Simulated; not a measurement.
# PdWN3: one candidate structure, part 3 of 4

Aim: relax PdWN3 from this start, cubic perovskite type (Pm-3m, No. 221), and see where it ends.

DFT r2SCAN, scalar-relativistic, plane waves, PAW.

**4. Relaxing cell and atoms**

input.yaml reads:

```yaml
crystal:
  lattice:
    - [3.9307404518, 0.0, 0.0]
    - [0.0, 3.9307404518, 0.0]
    - [0.0, 0.0, 3.9307404518]
  atoms:
    - { symbol: Pd, position: [0.0, 0.0, 0.0] }
    - { symbol: W, position: [0.5, 0.5, 0.5] }
    - { symbol: "N", position: [0.0, 0.5, 0.5] }
    - { symbol: "N", position: [0.5, 0.0, 0.5] }
    - { symbol: "N", position: [0.5, 0.5, 0.0] }
basis:
  ecutwfc: 500
kpoints:
  mp_grid: { grid: [10, 10, 10] }
hamiltonian:
  xc: r2scan
scf:
  occupations: { method: gaussian, width: 0.1 }
output:
  forces: true
  stress: true
  eigenvalues: true
relax:
  adjacent_minimum: "off"
  f_tol: 0.01
  max_steps: 80
  cell: { stress_tol: 0.05 }
```

Started as:

```console
> dft run input.yaml --threads 1 --pin off --max-ram 2560MiB --backend cpu --events-out ev --progress --plain --runs-dir out
```

Standard output:

```text
Warning: RAYON_NUM_THREADS=1 ignored (pool sized by the plan → 1); use --threads N
Engine: dft, aarch64-unknown-linux-gnu
Pseudopotentials: kind: paw
Pseudopotential: Pd, paw, valence charge 18, recommended cutoff 500 eV (meta_gga), Pd.paw
Pseudopotential: W, paw, valence charge 14, recommended cutoff 500 eV (meta_gga), W.paw
Pseudopotential: N, paw, valence charge 5, recommended cutoff 500 eV (meta_gga), N.paw
Functional definition: r2SCAN
  parameter k0 = 0.174
  parameter k1 = 0.065
  parameter a1 = 4.9479
  exchange = r2scan_x(k0 = k0, k1 = k1, a1 = a1)
  correlation = r2scan_c
Crystal: 5 atoms, lattice volume = 60.733 Å³
Basis set: ecut = 500 eV, 1551 PW (Γ), exchange–correlation on 120×120×120 points (64 copies of the dense FFT grid, shifted against one another)
Bands: 29, of which v1, the nominal top of the filled ones, is band 24 counted from 1 (23 counted from 0)
Symmetry: 48 space group operations
Space group: Pm-3m (ITA 221), of the structure as read, at distance tolerance 3.9e-5 Å
k-points: 56 of 1000
Non-local potential: Pd, projectors of the file, l = 0: 2, l = 1: 2, l = 2: 2, l = 3: 1
Non-local potential: W, projectors of the file, l = 0: 3, l = 1: 2, l = 2: 2, l = 3: 1
Non-local potential: N, projectors of the file, l = 0: 2, l = 1: 2, l = 2: 1
PAW form: soft (Blöchl's): semilocal exchange-correlation on the pseudo side does not see the compensation charge
PAW frozen core: Pd, regenerated for the run's functional (the file was generated under x = pbe(κ = 0.804, μ = 0.2195149727645171), c = pbe(β = 0.06672455060314922))
PAW frozen core: W, regenerated for the run's functional (the file was generated under x = pbe(κ = 0.804, μ = 0.2195149727645171), c = pbe(β = 0.06672455060314922))
PAW frozen core: N, regenerated for the run's functional (the file was generated under x = pbe(κ = 0.804, μ = 0.2195149727645171), c = pbe(β = 0.06672455060314922))
PAW one-centre angular grid: Pd, 590 points (default); XC on 160 Gauss nodes
PAW one-centre angular grid: W, 590 points (default); XC on 160 Gauss nodes
PAW one-centre angular grid: N, 302 points (default); XC on 160 Gauss nodes
Initial density: superposition of atomic densities (neutral atoms: chi_scale 0, normalization atom), corrected by the library's trained network
Initial wavefunctions: pseudopotential atomic-orbital guess
Functional: x = r2scan, c = r2scan; τ floored in thin density (d = 2e-4 eV/Å³)
SCF iter   1: F=—  HF=-18533.632137 eV  |F-HF|=—  |Δ(HF+E_count)|=         —  Δρ=2.54e-2  dr2=3.51e-1  dr2_τ=2.24e-1  ethr=1.77e-3  ⟨swp⟩=5.4  Hψ=6545  notcnv=0
preconditioner: auto → Kerker (q_TF=auto, 2.614 Å⁻¹)  [metal: Δε(μ)=0.002 eV  Ē_g=8.284 eV  σ=0.100 eV  W_gap=0.01  n_scr=18 (ndim 8)  ℏωp=26.5 eV  f_vac=0.000  D(μ)=3.93/eV (n_scr^D=32)]
SCF iter   2: F=—  HF=-18533.673783 eV  |F-HF|=—  |Δ(HF+E_count)|=   4.16e-2  Δρ=1.76e-2  dr2=1.97e-1  dr2_τ=3.14e-2  ethr=7.46e-4  ⟨swp⟩=2.0  Hψ=2592  notcnv=0  defer=16
SCF iter   3: F=—  HF=-18533.659290 eV  |F-HF|=—  |Δ(HF+E_count)|=   1.45e-2  Δρ=8.61e-3  dr2=1.55e-2  dr2_τ=1.91e-3  ethr=4.19e-4  ⟨swp⟩=1.6  Hψ=1646  notcnv=0  defer=16
SCF iter   4: F=—  HF=-18533.658785 eV  |F-HF|=—  |Δ(HF+E_count)|=   5.05e-4  Δρ=1.77e-3  dr2=1.87e-3  dr2_τ=3.99e-4  ethr=3.30e-5  ⟨swp⟩=1.5  Hψ=1952  notcnv=0  defer=15
SCF iter   5: F=—  HF=-18533.658605 eV  |F-HF|=—  |Δ(HF+E_count)|=   1.80e-4  Δρ=5.63e-4  dr2=3.02e-4  dr2_τ=9.90e-6  ethr=3.99e-6  ⟨swp⟩=2.1  Hψ=2104  notcnv=0  defer=15
SCF iter   6: F=—  HF=-18533.658591 eV  |F-HF|=—  |Δ(HF+E_count)|=   1.46e-5  Δρ=1.80e-4  dr2=1.94e-5  dr2_τ=4.09e-6  ethr=6.42e-7  ⟨swp⟩=2.2  Hψ=2431  notcnv=0  defer=15
SCF iter   7: F=—  HF=-18533.658594 eV  |F-HF|=—  |Δ(HF+E_count)|=   3.30e-6  Δρ=6.24e-5  dr2=2.76e-6  dr2_τ=1.82e-7  ethr=4.14e-8  ⟨swp⟩=2.4  Hψ=2331  notcnv=0  defer=15
SCF iter   8: F=-18533.658594 eV  HF=-18533.658594 eV  |F-HF|=3.38e-9  |Δ(HF+E_count)|=   5.44e-8  Δρ=1.19e-5  dr2=7.82e-8  dr2_τ=5.44e-9  ethr=2.13e-10  ⟨swp⟩=5.3  Hψ=6884  notcnv=0
SCF 1 converged in 8 iterations: F = -18533.658594 eV  dr2 = 7.82e-8
relax step   1: F+E_penalty+E_count = -18533.65859394 eV  Δ(F+E_penalty+E_count) = +0.000e0 eV  max|allowed force component| = 1.294e-29 eV/Å  Δτ_max = 0.0000 Å  P = +0.280 GPa  Ω = 60.733 Å³  (8 SCF iters, dr2 threshold 1.00e-7 eV, accepted)
Crystal: 5 atoms, lattice volume = 60.822 Å³
Initial density: handed on by an earlier stage of this run
Initial wavefunctions: those handed on with the density
iter 1 solved again at ethr=7.12e-7 eV; its pass at ethr=3.10e-3 eV (dr2=3.34e-4 eV) is discarded
SCF iter   1: F=—  HF=-18533.658476 eV  |F-HF|=—  |Δ(HF+E_count)|=         —  Δρ=5.54e-4  dr2=3.43e-4  dr2_τ=1.24e-4  ethr=7.12e-7  ⟨swp⟩=1.0  Hψ=6759  notcnv=0
preconditioner: auto → Kerker (q_TF=auto, 2.614 Å⁻¹)  [metal: Δε(μ)=0.003 eV  Ē_g=8.206 eV  σ=0.100 eV  W_gap=0.02  n_scr=18 (ndim 8)  ℏωp=26.5 eV  f_vac=0.000  D(μ)=4.04/eV (n_scr^D=32)]
SCF iter   2: F=—  HF=-18533.658589 eV  |F-HF|=—  |Δ(HF+E_count)|=   1.13e-4  Δρ=4.53e-4  dr2=1.44e-4  dr2_τ=2.70e-5  ethr=7.12e-7  ⟨swp⟩=2.1  Hψ=1959  notcnv=0
SCF iter   3: F=—  HF=-18533.658579 eV  |F-HF|=—  |Δ(HF+E_count)|=   1.01e-5  Δρ=1.27e-4  dr2=1.10e-5  dr2_τ=4.08e-7  ethr=3.06e-7  ⟨swp⟩=1.1  Hψ=1634  notcnv=0
SCF iter   4: F=—  HF=-18533.658579 eV  |F-HF|=—  |Δ(HF+E_count)|=   1.65e-7  Δρ=1.41e-4  dr2=1.40e-5  dr2_τ=2.69e-6  ethr=2.33e-8  ⟨swp⟩=2.0  Hψ=2503  notcnv=0
SCF iter   5: F=—  HF=-18533.658577 eV  |F-HF|=—  |Δ(HF+E_count)|=   2.16e-6  Δρ=5.21e-5  dr2=1.85e-6  dr2_τ=1.10e-7  ethr=2.33e-8  ⟨swp⟩=1.9  Hψ=1811  notcnv=0
SCF iter   6: F=-18533.658577 eV  HF=-18533.658577 eV  |F-HF|=2.48e-8  |Δ(HF+E_count)|=   2.74e-7  Δρ=7.56e-6  dr2=3.81e-8  dr2_τ=5.34e-9  ethr=4.16e-10  ⟨swp⟩=3.8  Hψ=6572  notcnv=0
SCF 2 converged in 6 iterations: F = -18533.658577 eV  dr2 = 3.81e-8
relax step   2: F+E_penalty+E_count = -18533.65857664 eV  Δ(F+E_penalty+E_count) = +1.729e-5 eV  max|allowed force component| = 1.905e-29 eV/Å  Δτ_max = 0.0000 Å  P = -0.081 GPa  Ω = 60.822 Å³  energy of the carried Pulay correction = -7.212e-5 eV  (6 SCF iters, dr2 threshold 1.96e-7 eV, accepted)
Crystal: 5 atoms, lattice volume = 60.802 Å³
iter 1 solved again at ethr=3.42e-8 eV; its pass at ethr=3.10e-3 eV (dr2=1.61e-5 eV) is discarded
SCF iter   1: F=—  HF=-18533.658593 eV  |F-HF|=—  |Δ(HF+E_count)|=         —  Δρ=1.22e-4  dr2=1.65e-5  dr2_τ=6.32e-6  ethr=3.42e-8  ⟨swp⟩=1.0  Hψ=6775  notcnv=0
preconditioner: auto → Kerker (q_TF=auto, 2.614 Å⁻¹)  [metal: Δε(μ)=0.003 eV  Ē_g=8.208 eV  σ=0.100 eV  W_gap=0.02  n_scr=18 (ndim 8)  ℏωp=26.5 eV  f_vac=0.000  D(μ)=4.05/eV (n_scr^D=32)]
SCF iter   2: F=—  HF=-18533.658599 eV  |F-HF|=—  |Δ(HF+E_count)|=   5.71e-6  Δρ=9.89e-5  dr2=6.87e-6  dr2_τ=1.27e-6  ethr=3.42e-8  ⟨swp⟩=2.1  Hψ=1982  notcnv=0
SCF iter   3: F=—  HF=-18533.658598 eV  |F-HF|=—  |Δ(HF+E_count)|=   6.03e-7  Δρ=2.75e-5  dr2=4.69e-7  dr2_τ=1.97e-8  ethr=1.46e-8  ⟨swp⟩=1.1  Hψ=1634  notcnv=0
SCF iter   4: F=—  HF=-18533.658598 eV  |F-HF|=—  |Δ(HF+E_count)|=   6.85e-9  Δρ=2.91e-5  dr2=5.97e-7  dr2_τ=1.22e-7  ethr=9.98e-10  ⟨swp⟩=2.0  Hψ=2502  notcnv=0
SCF iter   5: F=—  HF=-18533.658598 eV  |F-HF|=—  |Δ(HF+E_count)|=   9.31e-8  Δρ=1.00e-5  dr2=6.83e-8  dr2_τ=4.15e-9  ethr=9.98e-10  ⟨swp⟩=2.0  Hψ=1839  notcnv=0
SCF iter   6: F=-18533.658598 eV  HF=-18533.658598 eV  |F-HF|=9.35e-10  |Δ(HF+E_count)|=   1.03e-8  Δρ=1.46e-6  dr2=1.45e-9  dr2_τ=1.98e-10  ethr=3.53e-11  ⟨swp⟩=3.5  Hψ=6263  notcnv=0
SCF 3 converged in 6 iterations: F = -18533.658598 eV  dr2 = 1.45e-9
relax step   3: F+E_penalty+E_count = -18533.65859812 eV  Δ(F+E_penalty+E_count) = -2.148e-5 eV  max|allowed force component| = 2.288e-30 eV/Å  Δτ_max = 0.0000 Å  P = -0.001 GPa  Ω = 60.802 Å³  energy of the carried Pulay correction = -5.585e-5 eV  (6 SCF iters, dr2 threshold 1.66e-8 eV, accepted)
Initial wavefunctions: pseudopotential atomic-orbital guess (no wavefunctions were taken with the density)
iter 1 solved again at ethr=1.20e-7 eV; its pass at ethr=3.10e-3 eV (dr2=5.64e-5 eV) is discarded
SCF iter   1: F=—  HF=-18533.658654 eV  |F-HF|=—  |Δ(HF+E_count)|=         —  Δρ=4.48e-6  dr2=1.79e-9  dr2_τ=9.18e-9  ethr=1.20e-7  ⟨swp⟩=3.6  Hψ=10345  notcnv=0
eigensolver tolerance schedule: the retry pair's looser diagonalisation over-reported the residual by 31584.77 of it (diagonalisation noise at an unbounded share of the residual, at the tolerance the schedule requests for it); recorded, not acted on — ethr = c·dr2/N_el stays at c = 1.0e-1
SCF iter   2: F=—  HF=-18533.658655 eV  |F-HF|=—  |Δ(HF+E_count)|=   1.17e-6  Δρ=2.42e-6  dr2=1.10e-9  dr2_τ=6.78e-10  ethr=3.80e-12  ⟨swp⟩=4.3  Hψ=4487  notcnv=0
SCF iter   3: F=—  HF=-18533.658655 eV  |F-HF|=—  |Δ(HF+E_count)|=  3.31e-10  Δρ=8.61e-7  dr2=2.49e-10  dr2_τ=9.27e-11  ethr=2.34e-12  ⟨swp⟩=2.0  Hψ=2284  notcnv=0
SCF iter   4: F=—  HF=-18533.658655 eV  |F-HF|=—  |Δ(HF+E_count)|=  5.46e-11  Δρ=3.69e-7  dr2=9.10e-11  dr2_τ=1.35e-11  ethr=1.00e-12  ⟨swp⟩=1.9  Hψ=1739  notcnv=0
SCF iter   5: F=—  HF=-18533.658655 eV  |F-HF|=—  |Δ(HF+E_count)|=  3.64e-12  Δρ=3.69e-7  dr2=1.08e-10  dr2_τ=1.04e-11  ethr=1.00e-12  ⟨swp⟩=4.9  Hψ=5631  notcnv=0
SCF iter   6: F=-18533.658655 eV  HF=-18533.658655 eV  |F-HF|=1.09e-11  |Δ(HF+E_count)|=  2.18e-11  Δρ=8.36e-8  dr2=6.86e-12  dr2_τ=7.10e-13  ethr=1.00e-12  ⟨swp⟩=3.0  Hψ=5446  notcnv=0
SCF 4 converged in 6 iterations: F = -18533.658655 eV  dr2 = 6.86e-12
relax step   4: F+E_penalty+E_count = -18533.65865527 eV  Δ(F+E_penalty+E_count) = -5.714e-5 eV  max|allowed force component| = 6.521e-30 eV/Å  Δτ_max = 0.0000 Å  P = -0.000 GPa  Ω = 60.802 Å³  stress off target by 2.76e-4 GPa  SCF on the basis re-selected at this cell (its energy is not comparable with the rows above)  (6 SCF iters)
basis re-selected at this cell: Δ(F+E_penalty+E_count) = -5.714e-5 eV, ΔP = +0.000 GPa vs the last step (what re-selecting the basis moved, of the pressure what is left beyond the Pulay correction that the steps carried, after the strain that the cell walked since its last selection, with what the two solves' SCF thresholds leave and, on support functions, any second-order correction that the steps lacked; it is no measure of the basis error at this ecutwfc). This SCF's stress stands 2.76e-4 GPa from its target on what of the cell is left free (relax.cell.stress_tol is 5.00e-2 GPa) and its largest allowed force component is 6.52e-30 eV/Å (relax.f_tol is 1.00e-2 eV/Å): within both
SCF converged after 6 iterations
Free energy (F): -18533.658655 eV
Harris-Foulkes:  -18533.658655 eV  (|F-HF|=1.09e-11)
Internal energy: -18533.638429 eV  (E = F + TS)
E sigma→0 (E₀):  -18533.648542 eV
Entropy (-TS):   -0.020226 eV (-4.045 meV/atom)
Fermi energy:    12.576169 eV
--- Per-component energies (eV) ---
  E_band       = -440.974259
  E_kinetic    = 1345.399922
  E_local      = -3610.597495  (includes V_loc(G=0)·N_el)
  E_nonlocal   = 357.914703
  E_hartree    = 1347.460968
  E_xc         = -581.204153
  E_vxc        = -735.209328  (∫ρ·V_xc dr)
  E_paw        = -12750.688519  (= ΣΔE_a)
  E_vpaw       = -537.892768  (= ΣTr[D̂ρ^β])
  E_aug_tail   = 0.000102  (compensation charges beyond the density's cutoff)
  E_vtau       = 44.488675  (kinetic-family band-sum trace: ∫τ·v_τ [+ j·A + Jᵃ·Aᵃ] dr)
  E_ewald      = -4640.795228
  E_core_change = -1.128729  (= ΣΔE_core)
  E_smearing   = -0.020226  (= −TS)
  E_closure    = 0.000000  (closes the sum)
  Σ components = -18533.658655   (vs F -18533.658655, Δ=0.00e0)
--- Forces (eV/Å), atoms counted from 1 ---
  atom   1  Pd    -0.00000000    -0.00000000     0.00000000
  atom   2  W     -0.00000000    -0.00000000    -0.00000000
  atom   3  N      0.00000000    -0.00000000     0.00000000
  atom   4  N     -0.00000000     0.00000000     0.00000000
  atom   5  N      0.00000000    -0.00000000     0.00000000
  max |Σ_I F_I| component: 1.14e-29 eV/Å
--- Stress (GPa, compression-positive) ---
       -0.000276       0.000000      -0.000000
        0.000000      -0.000276      -0.000000
       -0.000000      -0.000000      -0.000276
  P = ⅓ Tr σ = -0.0003 GPa (-0.003 kbar)
--- Band table (eV; the first three rows and the last of 56) ---
  k-point 0: bands = ["-73.1997", "-63.8575", "-38.1359", "-38.1359", "-38.1359", "-27.4869", "-27.4869", "-27.4869", "-4.0637", "-2.4659", "-2.4659", "8.9757", "8.9757", "8.9757", "10.7381", "10.7381", "10.7381", "10.8009", "10.8009", "11.4378", "11.4378", "11.4378", "12.1659", "12.1659", "12.1659", "13.1099", "13.1099", "13.1099", "15.4107"]
  k-point 1: bands = ["-73.1997", "-63.8575", "-38.1361", "-38.1359", "-38.1359", "-27.4907", "-27.4866", "-27.4866", "-3.9960", "-2.4593", "-2.4077", "8.7162", "8.9281", "8.9281", "10.3649", "10.3649", "10.4706", "10.7626", "10.8382", "11.6266", "11.6493", "11.6493", "11.7624", "12.0214", "12.0214", "13.0785", "13.6428", "13.6428", "15.6849"]
  k-point 2: bands = ["-73.1996", "-63.8574", "-38.1367", "-38.1358", "-38.1358", "-27.5008", "-27.4859", "-27.4859", "-3.8255", "-2.4419", "-2.2274", "7.9994", "8.8126", "8.8126", "9.7768", "9.7768", "9.9954", "10.5866", "10.8302", "10.9637", "11.6089", "11.6089", "12.2220", "12.2704", "12.2704", "12.9931", "14.6311", "14.6311", "16.3793"]
  k-point 55: bands = ["-73.1995", "-63.8569", "-38.1379", "-38.1379", "-38.1379", "-27.5205", "-27.5205", "-27.5205", "-1.2440", "-1.2440", "-1.2440", "5.8088", "5.8694", "5.8694", "6.4014", "6.4014", "6.4014", "11.1910", "11.1910", "11.1910", "11.3085", "11.3085", "13.0520", "13.0520", "13.0520", "15.8579", "17.6428", "17.6428", "17.6428"]
--- Relaxed structure (3 steps of the walk, 3 accepted, 1 SCFs on fresh bases) ---
  F+E_penalty+E_count = -18533.65865527 eV   max|allowed force component| = 6.521e-30 eV/Å   (the final SCF, on the basis selected at the relaxed cell)
  cell:  # Å, volume = 60.8017 Å³
    - [3.9322279326128107, 3.209883240645393e-35, 0.0]
    - [3.209883240645393e-35, 3.9322279326128107, 2.0061770254033706e-36]
    - [3.209883240645393e-35, 2.0061770254033706e-36, 3.9322279326128107]
  atoms:
    - { symbol: Pd, position: [-1.0526617480070934e-37, -1.0367123273078828e-38, -2.2329188593165174e-38] }
    - { symbol: W, position: [0.5, 0.5, 0.5] }
    - { symbol: N, position: [5.422802944815372e-38, 0.5, 0.5] }
    - { symbol: N, position: [0.5, -2.631654370184182e-38, 0.5] }
    - { symbol: N, position: [0.5, 0.5, 1.5949420425512843e-39] }
```

It took 53 s on 1 thread of Arm Neoverse V1, shared host; peak memory 0.53 GiB.

Relaxation path:

```
step  energy from step 1 (eV/cell)  largest force component (eV/Å)  pressure (GPa)  volume (Å³)
   1                        0.0000                          0.0000            0.28        60.73
   2                        0.0000                          0.0000           -0.08        60.82
   3                        0.0000                          0.0000            0.00        60.80
   4                       -0.0001                          0.0000            0.00        60.80
```

Step 1 is the start. Step 4 repeats the geometry before it on a plane-wave basis chosen anew for that cell, so its energy need not be comparable with the rows above.

|  | before | after | change |
| --- | --- | --- | --- |
| a (Å) | 3.931 | 3.932 | 0.0 % |
| b (Å) | 3.931 | 3.932 | 0.0 % |
| c (Å) | 3.931 | 3.932 | 0.0 % |
| volume (Å³/atom) | 12.15 | 12.16 | +0.1 % |
| shortest distance (Å) | 1.965 | 1.966 | 0.0 % |
| space group (0.01 Å) | Pm-3m | Pm-3m | same |

The run keeps the 48 symmetry operations of the start, so it could not have lowered the symmetry.

**5. Changed: occupations.method tetrahedron_uncorrected, width left out**

input.yaml reads:

```yaml
crystal:
  lattice:
    - [3.9322279326, 0.0, 0.0]
    - [0.0, 3.9322279326, 0.0]
    - [0.0, 0.0, 3.9322279326]
  atoms:
    - { symbol: Pd, position: [0.0, 0.0, 0.0] }
    - { symbol: W, position: [0.5, 0.5, 0.5] }
    - { symbol: "N", position: [0.0, 0.5, 0.5] }
    - { symbol: "N", position: [0.5, 0.0, 0.5] }
    - { symbol: "N", position: [0.5, 0.5, 0.0] }
basis:
  ecutwfc: 500
kpoints:
  mp_grid: { grid: [10, 10, 10] }
hamiltonian:
  xc: r2scan
scf:
  occupations: { method: tetrahedron_uncorrected }
output:
  forces: true
  eigenvalues: true
  stress: true
```

Started as:

```console
> dft run input.yaml --threads 1 --pin off --max-ram 2560MiB --backend cpu --events-out ev --progress --plain --runs-dir out
```

Standard output, cut to the lines that bear on the results:

```text
Warning: RAYON_NUM_THREADS=1 ignored (pool sized by the plan → 1); use --threads N
[...]
[... 5 set-up lines as earlier in the session ...]
[...]
Crystal: 5 atoms, lattice volume = 60.802 Å³
[...]
  atom   2  W      0.00000000    -0.00000000     0.00000000
  atom   3  N      0.00000000     0.00000000    -0.00000000
  atom   4  N     -0.00000000    -0.00000000    -0.00000000
  atom   5  N     -0.00000000     0.00000000     0.00000000
[...]
--- Stress (GPa, compression-positive) ---
        0.079400      -0.000000       0.000000
       -0.000000       0.079400       0.000000
        0.000000       0.000000       0.079400
  P = ⅓ Tr σ = 0.0794 GPa (0.794 kbar)
--- Band table (eV; the first three rows and the last of 56) ---
[...]
```

It took 14 s on 1 thread of Arm Neoverse V1, shared host; peak memory 0.51 GiB.

| run | ending | energy change | pressure (GPa) | gap (eV) | force (eV/Å) | cycles | time |
| --- | --- | --- | --- | --- | --- | --- | --- |
| step 4 | converged | 0 | 0.0 | 0.00 | 0.00 | - | 53 s |
| variant | converged | +8.0 meV/atom (σ→0) | 0.1 | 0.00 | 0.00 | 8 | 14 s |

Changing the smearing moves the energy by +8.0 meV/atom (σ→0 values).

**6. Stability test: the unmoved cell on a coarse mesh**

input.yaml reads:

```yaml
crystal:
  lattice:
    - [3.9322279326, 0.0, 0.0]
    - [0.0, 3.9322279326, 0.0]
    - [0.0, 0.0, 3.9322279326]
  atoms:
    - { symbol: Pd, position: [0.0, 0.0, 0.0] }
    - { symbol: W, position: [0.5, 0.5, 0.5] }
    - { symbol: "N", position: [0.0, 0.5, 0.5] }
    - { symbol: "N", position: [0.5, 1.0, 0.5] }
    - { symbol: "N", position: [0.5, 0.5, 0.0] }
basis:
  ecutwfc: 500
kpoints:
  mp_grid: { grid: [6, 6, 6] }
hamiltonian:
  xc: r2scan
scf:
  occupations: { method: gaussian, width: 0.1 }
output:
  forces: true
  stress: true
  eigenvalues: true
```

Started as:

```console
> dft run input.yaml --threads 1 --pin off --max-ram 2560MiB --backend cpu --events-out ev --progress --plain --runs-dir out
```

Standard output, cut to the lines that bear on the results:

```text
Warning: RAYON_NUM_THREADS=1 ignored (pool sized by the plan → 1); use --threads N
[...]
[... 5 set-up lines as earlier in the session ...]
[...]
Crystal: 5 atoms, lattice volume = 60.802 Å³
[...]
  atom   2  W      0.00000000     0.00000000     0.00000000
  atom   3  N      0.00000000    -0.00000000    -0.00000000
  atom   4  N      0.00000000    -0.00000000     0.00000000
  atom   5  N      0.00000000     0.00000000    -0.00000000
[...]
--- Stress (GPa, compression-positive) ---
       -0.079294      -0.000000       0.000000
       -0.000000      -0.079294       0.000000
        0.000000       0.000000      -0.079294
  P = ⅓ Tr σ = -0.0793 GPa (-0.793 kbar)
--- Band table (eV; the first three rows and the last of 20) ---
[...]
```

Run time: 6 s. Hardware: 1 thread of Arm Neoverse V1, shared host; peak memory 0.46 GiB.

(Part 3 of 4 ends here.)
